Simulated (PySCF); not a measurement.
# CaO (Calcium monoxide): HF/3-21G

What is the vertical ionisation energy of CaO (Calcium monoxide) at HF/3-21G? Input form: a Python script.

The calculation is run with PySCF 2.14.0.

5 further runs of the same task are left out: 5 set aside as unsound or not needed. Runs told in other sessions of the task aren't counted.

## (1) The molecule

The species is CaO (2 atoms), meant as a singlet with charge 0. SMILES: `[O]=[Ca]`. Geometry: a GFN2-xTB relaxation, a rough one for these elements and not checked as a minimum.

Bond lengths: O1–Ca2 1.846 Å.

## (2) The energy at HF/3-21G

job.py

```python
from pyscf import gto, scf

system = gto.M(
    atom=[
    ('O', (0.000000, 0.000000, 0.000000)),
    ('Ca', (0.000000, 0.000000, 1.845680)),
],
    charge=0,
    basis='3-21g',
    max_memory=1860,
    verbose=3,
)

hf = scf.RHF(system)
hf.conv_tol = 1e-10
hf.kernel()
if not hf.converged:
    hf = hf.newton().run(hf.mo_coeff, hf.mo_occ)

energy = hf.e_tot
print('E(%s) = %.9f' % ('HF', energy))
```

Started as:

```
$ OMP_NUM_THREADS=1 python job.py
```

Output:

```text
SCF not converged.
SCF energy = -747.644595113206
converged SCF energy = -747.659820561124
E(HF) = -747.659820561
```

It took 1 s on 1 thread of Arm Neoverse V1, shared host; peak memory 0.1 GiB.

## (3) The doublet cation, same level

run.py

```python
from pyscf import gto, scf

mol = gto.M(
    atom='''
O    0.000000   0.000000   0.000000
Ca   0.000000   0.000000   1.845680
''',
    charge=1,
    basis='3-21g',
    verbose=4,
    max_memory=1860,
    spin=1,
)

mf = scf.UHF(mol)
mf.conv_tol = 1e-10
mf.kernel()
if not mf.converged:
    mf = mf.newton().run(mf.mo_coeff, mf.mo_occ)

e_final = mf.e_tot
print('E = %.10f Eh' % e_final)
```

Started as:

```
$ OMP_NUM_THREADS=1 python run.py
```

Output:

```text
PySCF version 2.14.0

[INPUT] num. atoms = 2
[INPUT] num. electrons = 27
[INPUT] charge = 1
[INPUT] spin (= nelec alpha-beta = 2S) = 1
[INPUT] symmetry False subgroup None
[INPUT] Mole.unit = angstrom
[INPUT] Symbol           X                Y                Z      unit          X                Y                Z       unit  Magmom
[INPUT]  1 O      0.000000000000   0.000000000000   0.000000000000 AA    0.000000000000   0.000000000000   0.000000000000 Bohr   0.0
[INPUT]  2 Ca     0.000000000000   0.000000000000   1.845680000000 AA    0.000000000000   0.000000000000   3.487829713587 Bohr   0.0

nuclear repulsion = 45.8737992215335
number of shells = 14
number of NR pGTOs = 54
number of NR cGTOs = 26
basis = 3-21g
ecp = {}

******** <class 'pyscf.scf.uhf.UHF'> ********
method = UHF
initial guess = minao
damping factor = 0
level_shift factor = 0
DIIS = <class 'pyscf.scf.diis.CDIIS'>
diis_start_cycle = 1
diis_space = 8
diis_damp = 0
SCF conv_tol = 1e-10
SCF conv_tol_grad = None
SCF max_cycles = 50
direct_scf = True
direct_scf_tol = 1e-13
number electrons alpha = 14  beta = 13
Set gradient conv threshold to 1e-05
init E= -747.121866133532
[... the frontier-level lines of each cycle are left out ...]

cycle= 1 E= -747.513579594673  delta_E= -0.392  |g|= 0.33  |ddm|= 1.37
cycle= 2 E= -747.55889793815  delta_E= -0.0453  |g|= 0.143  |ddm|= 0.369
cycle= 3 E= -747.566459512037  delta_E= -0.00756  |g|= 0.0283  |ddm|= 0.108
cycle= 4 E= -747.567336923945  delta_E= -0.000877  |g|= 0.00893  |ddm|= 0.0479
cycle= 5 E= -747.567469446709  delta_E= -0.000133  |g|= 0.00225  |ddm|= 0.0255
cycle= 6 E= -747.567479288381  delta_E= -9.84e-06  |g|= 0.000901  |ddm|= 0.00615
cycle= 7 E= -747.567481099222  delta_E= -1.81e-06  |g|= 6.53e-05  |ddm|= 0.0035
cycle= 8 E= -747.567481105606  delta_E= -6.38e-09  |g|= 1.45e-05  |ddm|= 0.000199
cycle= 9 E= -747.567481106041  delta_E= -4.35e-10  |g|= 4.36e-06  |ddm|= 5.09e-05
cycle= 10 E= -747.567481106082  delta_E= -4.07e-11  |g|= 3.42e-07  |ddm|= 1.91e-05
Extra cycle  E= -747.567481106083  delta_E= -4.55e-13  |g|= 1.11e-07  |ddm|= 3.89e-07
converged SCF energy = -747.567481106083  <S^2> = 0.75666309  2S+1 = 2.006652
E = -747.5674811061 Eh
```

Wall time 0.73 s (1 thread of Arm Neoverse V1, shared host); peak memory 0.088 GiB.

## (4) Outcome

At HF/3-21G:

```
                                                    quantity          value
                                   singlet CaO: total energy  -747.65982 Eh
                                  singlet CaO: dipole moment         3.80 D
                                    singlet CaO: HOMO energy       -5.58 eV
                                    singlet CaO: LUMO energy       -0.16 eV
                                  singlet CaO: HOMO–LUMO gap        5.42 eV
                                doublet cation: total energy  -747.56748 Eh
          doublet cation: HOMO energy (highest over α and β)      -14.40 eV
           doublet cation: LUMO energy (lowest over α and β)       -5.85 eV
                                        doublet cation: ⟨S²⟩          0.757
vertical ionisation energy (to the doublet cation), in doubt       2.513 eV
```

The vertical ionisation energy comes to 2.51 eV (58 kcal/mol). The negative HOMO energy of the first species, 5.58 eV, lies 3.07 eV above that difference. This ionisation energy lies far from the orbital energy or is small for a neutral ground state: the hole may sit in another orbital, or the first species is not in its lowest state.
